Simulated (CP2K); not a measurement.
# GeHCl3 (SMILES [Cl][GeH]([Cl])[Cl]) at GFN2-xTB

Aim: the energy change on altering one bond length of GeHCl3 at GFN2-xTB, from 2 runs. 

The calculation is run with CP2K 2026.2.

7 further runs of the same task are left out: 7 that didn't finish. Runs told in other sessions of the task aren't counted.

## 1. Starting point

GeHCl3 has 5 atoms, charge 0, and is taken as a singlet. SMILES: `[Cl][GeH]([Cl])[Cl]`. The coordinates come from a PBE0-D4/def2-TZVP relaxation.

Bond lengths: Cl1–Ge2 2.126 Å, Ge2–Cl3 2.126 Å, Ge2–Cl4 2.126 Å, Ge2–H5 1.525 Å. Angles: Cl1–Ge2–Cl3 108.5°, Cl1–Ge2–Cl4 108.5°, Cl3–Ge2–Cl4 108.5°, Cl1–Ge2–H5 110.4°, Cl3–Ge2–H5 110.5°, Cl4–Ge2–H5 110.5°.

## 2. The energy at GFN2-xTB

The input, gas.inp:

```
&GLOBAL
  PROJECT gas
  RUN_TYPE ENERGY
  PRINT_LEVEL MEDIUM
&END GLOBAL

&FORCE_EVAL
  METHOD QS
  &DFT
    &QS
      METHOD XTB
      EPS_DEFAULT 1.0E-10
      &XTB
        GFN_TYPE TBLITE
        &TBLITE
          METHOD GFN2
        &END TBLITE
        CHECK_ATOMIC_CHARGES F
      &END XTB
    &END QS
    &POISSON
      PERIODIC NONE
      POISSON_SOLVER ANALYTIC
    &END POISSON
    &SCF
      SCF_GUESS ATOMIC
      EPS_SCF 1.0E-06
      MAX_SCF 150
      ADDED_MOS 2
      &DIAGONALIZATION
        ALGORITHM STANDARD
      &END DIAGONALIZATION
      &MIXING
        METHOD DIRECT_P_MIXING
        ALPHA 0.4
      &END MIXING
    &END SCF
    &PRINT
      &MOMENTS
        PERIODIC F
        REFERENCE COM
        MAX_MOMENT 1
      &END MOMENTS
      &MO ON
        ENERGIES T
        OCCUPATION_NUMBERS T
        NDIGITS 6
        &EACH
          QS_SCF 0
        &END EACH
        ADD_LAST NUMERIC
      &END MO
      &HIRSHFELD OFF
      &END HIRSHFELD
    &END PRINT
  &END DFT
  &SUBSYS
    &CELL
      ABC 14.3 15 15.4
      PERIODIC NONE
    &END CELL
    &COORD
      Cl    -1.177700    -0.012800     1.700700
      Ge     0.102400     0.090600     0.006200
      Cl     1.117900    -1.767600    -0.185300
      Cl    -1.095100     0.385600    -1.725800
      H      1.102600     1.230700     0.163000
    &END COORD
    &TOPOLOGY
      &CENTER_COORDINATES
      &END CENTER_COORDINATES
    &END TOPOLOGY
  &END SUBSYS
&END FORCE_EVAL
```

Launch:

```bash
$ OMP_NUM_THREADS=1 cp2k.psmp -i gas.inp > gas.out 2>&1
```

What it wrote, cut to the lines that bear on the results:

```text
CP2K| version string:                                       CP2K version 2026.2
[...]
 GLOBAL| Method name                                                        CP2K
[...]
 GLOBAL| Run type                                                         ENERGY
[...]
                             - Atoms:                                          5
[...]
                             - Spherical basis functions:                     37
[...]
 Number of electrons:                                                         26
[...]
  *** SCF run converged in    16 steps ***
[...]
  Fermi energy:                                                -0.25385849738370
[...]
 TB_DIPOLE| Moment [Debye]          1.08098422       1.23221677       0.16928076
 TB_DIPOLE| Derivative [a.u.]       0.00000000       0.00000000       0.00000000
[...]
 ENERGY| Total FORCE_EVAL ( QS ) energy [hartree]            -16.233896855704472
[...]
```

It took 0.97 s on 1 thread of Intel Xeon 6975P-C (Granite Rapids), shared host; peak memory 0.19 GiB.

## 3. The distorted shape, same level

The input, mol.inp:

```
&GLOBAL
   PROJECT mol
   RUN_TYPE ENERGY
   PRINT_LEVEL MEDIUM
&END GLOBAL
&FORCE_EVAL
   METHOD QS
   &DFT
      CHARGE 0
      MULTIPLICITY 1
      &QS
         METHOD XTB
         EPS_DEFAULT 1.0E-10
         &XTB
            GFN_TYPE TBLITE
            &TBLITE
               METHOD GFN2
            &END TBLITE
            CHECK_ATOMIC_CHARGES F
         &END XTB
      &END QS
      &POISSON
         PERIODIC NONE
         POISSON_SOLVER ANALYTIC
      &END POISSON
      &SCF
         SCF_GUESS ATOMIC
         EPS_SCF 1.0E-06
         MAX_SCF 150
         ADDED_MOS 2
         &DIAGONALIZATION
            ALGORITHM STANDARD
         &END DIAGONALIZATION
         &MIXING
            METHOD DIRECT_P_MIXING
            ALPHA 0.4
         &END MIXING
      &END SCF
      &PRINT
         &MOMENTS
            PERIODIC F
            REFERENCE COM
            MAX_MOMENT 1
         &END MOMENTS
         &MO ON
            ENERGIES T
            OCCUPATION_NUMBERS T
            NDIGITS 6
            &EACH
               QS_SCF 0
            &END EACH
            ADD_LAST NUMERIC
         &END MO
         &HIRSHFELD OFF
         &END HIRSHFELD
      &END PRINT
   &END DFT
   &SUBSYS
      &CELL
         ABC [angstrom] 15.5 17.2 15.4
         PERIODIC NONE
      &END CELL
      &COORD
         Cl    -2.396306     2.217050     1.930501
         Ge    -1.116206     2.320450     0.236001
         Cl     1.117900    -1.767600    -0.185300
         Cl    -2.313706     2.615450    -1.495999
         H     -0.116006     3.460550     0.392801
      &END COORD
      &TOPOLOGY
         &CENTER_COORDINATES
         &END CENTER_COORDINATES
      &END TOPOLOGY
   &END SUBSYS
&END FORCE_EVAL
```

Launch:

```bash
$ OMP_NUM_THREADS=1 cp2k.psmp mol.inp > mol.out
```

What it wrote, cut to the lines that bear on the results:

```text
CP2K| version string:                                       CP2K version 2026.2
[...]
 GLOBAL| Method name                                                        CP2K
[...]
 GLOBAL| Run type                                                         ENERGY
[...]
                             - Atoms:                                          5
[...]
                             - Spherical basis functions:                     37
[...]
 Number of electrons:                                                         26
[...]
  *** SCF run converged in    44 steps ***
[...]
  Fermi energy:                                                -0.39397576762120
[...]
 TB_DIPOLE| Moment [Debye]         -2.23160557       6.14749530       0.66082367
 TB_DIPOLE| Derivative [a.u.]       0.00000000       0.00000000       0.00000000
[...]
 ENERGY| Total FORCE_EVAL ( QS ) energy [hartree]            -16.106070943388431
[...]
```

Run time: 1.1 s. Hardware: 1 thread of Intel Xeon 6975P-C (Granite Rapids), shared host; peak memory 0.19 GiB.

## 4. What came out

Level: GFN2-xTB.

```
                                                           quantity          value
                                          first shape: total energy   -16.23390 Eh
             first shape: dipole moment (from atomic charges alone)         1.65 D
                                           first shape: HOMO energy      -12.18 eV
                                           first shape: LUMO energy       -6.01 eV
                                         first shape: HOMO–LUMO gap        6.17 eV
                                     first shape: dispersion energy  -12.55 kJ/mol
                                      distorted shape: total energy   -16.10607 Eh
         distorted shape: dipole moment (from atomic charges alone)         6.57 D
                                       distorted shape: HOMO energy      -10.78 eV
                                       distorted shape: LUMO energy      -10.69 eV
                                     distorted shape: HOMO–LUMO gap        0.09 eV
                                 distorted shape: dispersion energy   -8.69 kJ/mol
energy change with the Ge2–Cl3 bond stretched from 2.126 to 4.678 Å       3.478 eV
```

One bond (distorted shape) is far stretched, which a spin-restricted single reference describes badly. With the Ge2–Cl3 bond stretched from 2.126 to 4.678 Å the energy rises by 3.48 eV (336 kJ/mol). The first shape isn't relaxed at this level, so the change isn't measured from a minimum. A restricted reference can't describe the breaking bond well at this length. The dipole (first shape) comes from point charges on the atoms alone, without atomic dipoles, so it is partial. The dipole (distorted shape) comes from point charges on the atoms alone, without atomic dipoles, so it is partial.
